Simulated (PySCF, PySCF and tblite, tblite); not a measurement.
# C₆H₇FOS: a path driven as ring inversion, and NMR exchange, part 4 of 4

PySCF and tblite. Atoms count from 0.

## 21. Second level: BHandHLYP/pcSseg-1 + D3(BJ), IEF-PCM chloroform

What the job is given:

```
{"job": {"smiles": "F/C1=C/O/C=C\\CCS1", "charge": 0, "mult": 1, "motion": "ring", "what": "8-membered ring", "atoms": [1, 2, 3, 4, 5, 6, 7, 8], "ring": [1, 2, 3, 4, 5, 6, 7, 8], "study": "path", "level": {"kind": "nmr", "xc": "BHandHLYP", "basis": "pcSseg-1", "solvent": "chloroform", "wide": true}, "fields": [60, 500, 800], "first": 4, "seed": 760, "kind": "pathvar"}, "charge": 0, "multiplicity": 1}
F      2.553079    -1.597550     0.498590
C      1.702478    -0.702621    -0.067025
C      1.838671     0.570242     0.306793
O      1.200946     1.678520    -0.108613
C     -0.039991     1.693492    -0.688884
C     -1.120312     0.995582    -0.362501
C     -1.169153    -0.129394     0.623776
C     -0.927404    -1.463586    -0.081902
S      0.537555    -1.406939    -1.187551
H      2.633893     0.817773     1.002181
H     -0.089854     2.489505    -1.420015
H     -2.024786     1.194082    -0.915491
H     -0.421034     0.016526     1.405699
H     -2.150563    -0.165547     1.100473
H     -1.751145    -1.709032    -0.749744
H     -0.779978    -2.272110     0.632803
```

Output:

```text
stationary points (kcal/mol above the start)
  n  kind          group   xTB      DFT    lowest mode
  0  minimum      C1       0.00     0.00      82.3
  1  saddle       C1       5.68     4.63    -101.6
  2  intermediate C1       4.54     0.47      64.8
  3  saddle       C1       6.36     1.33     -47.1
  4  intermediate C1       5.82     1.59      74.1
  5  saddle       C1       6.95     4.23     -94.9
  6  minimum      C1       0.00     0.00      82.4

GFN2-xTB energies: T/K, barrier G, reaction G (kcal/mol), k forward, k back (1/s)
 150.00     6.60     0.00   1.36e+03   1.36e+03
 200.00     6.66     0.00   3.56e+05   3.56e+05
 250.00     6.75     0.00   9.79e+06    9.8e+06
 298.15     6.84     0.00   8.24e+07   8.25e+07
 350.00     6.96     0.00   4.22e+08   4.22e+08
 400.00     7.10     0.00   1.36e+09   1.36e+09
 500.00     7.39     0.00   6.99e+09   6.99e+09

PBE/pcSseg-1 + D3(BJ), IEF-PCM chloroform energies: T/K, barrier G, reaction G (kcal/mol), k forward, k back (1/s)
 150.00     4.72     0.00   7.53e+05   7.54e+05
 200.00     4.78     0.00   4.21e+07   4.21e+07
 250.00     4.85     0.00   4.64e+08   4.64e+08
 298.15     4.93     0.00   2.16e+09   2.16e+09
 350.00     5.03     0.00   6.98e+09   6.99e+09
 400.00     5.14     0.00   1.61e+10   1.62e+10
 500.00     5.38     0.00   5.18e+10   5.18e+10

BHandHLYP/pcSseg-1 + D3(BJ), IEF-PCM chloroform energies: T/K, barrier G, reaction G (kcal/mol), k forward, k back (1/s)
 150.00     4.32     0.00   2.56e+06   2.56e+06
 200.00     4.38     0.00   1.02e+08   1.02e+08
 250.00     4.45     0.00   9.35e+08   9.36e+08
 298.15     4.54     0.00   3.92e+09   3.92e+09
 350.00     4.64     0.00   1.18e+10   1.18e+10
 400.00     4.74     0.00    2.6e+10    2.6e+10
 500.00     4.98     0.00   7.83e+10   7.84e+10
```

Wall time 4.2 min (1 thread of Arm Neoverse V1, shared host); peak memory 1 GiB. This counts the runs that the step sums up.

Barriers by level (kcal/mol; entropies in cal/(mol K)). Zero-point and thermal terms come from xTB in every row. ΔG‡ leaves symmetry out; the rate counts equivalent paths (a factor of 2) and all 3 saddles; effective ΔG‡, where given, is the barrier that would give that rate by Eyring's equation alone:

| level | ΔE‡ | with zero-point | ΔH‡ | ΔS‡ | ΔG‡ (298 K) | ΔE of reaction | k at 298 K (1/s) | effective ΔG‡ |
| --- | --- | --- | --- | --- | --- | --- | --- | --- |
| GFN2-xTB | 6.95 | 6.56 | 6.21 | -2.1 | 6.84 | 0.00 | 8.2e+07 | 6.65 |
| PBE/pcSseg-1 + D3(BJ), IEF-PCM chloroform | 5.03 | 4.64 | 4.30 | -2.1 | 4.93 | 0.00 | 2.2e+09 | 4.72 |
| BHandHLYP/pcSseg-1 + D3(BJ), IEF-PCM chloroform | 4.64 | 4.25 | 3.90 | -2.1 | 4.54 | 0.00 | 3.9e+09 | 4.37 |

## 22. Summary of results

The summary covers parts 1 to 4.

| quantity | value |
| --- | --- |
| barrier (PBE/pcSseg-1 + D3(BJ), IEF-PCM chloroform) | ΔE‡ 5.0, ΔG‡(298 K) 4.9 kcal/mol |
| barrier (GFN2-xTB) | ΔE‡ 7.0 kcal/mol |
| rate at 298 K | 2.2e+09 s⁻¹ |
| end of the path | the start, renumbered or mirrored |
| coalescence of 1H H14 | 110 K at 800 MHz |

In words: The barrier is 5.0 kcal/mol at the DFT level (xTB: 7.0); with thermal terms and the count of paths the DFT value gives a rate of 2.2e+09 s⁻¹ at 298 K. An error of 1.4 kcal/mol changes that rate tenfold. The 1H lines of H14 and its partners, 899 Hz apart at 800 MHz, merge at 110 K, so by this path alone the exchange at 298 K is fast for them; other paths were not followed. BHandHLYP/pcSseg-1 + D3(BJ), IEF-PCM chloroform moves the barrier from 5.0 to 4.6 kcal/mol.
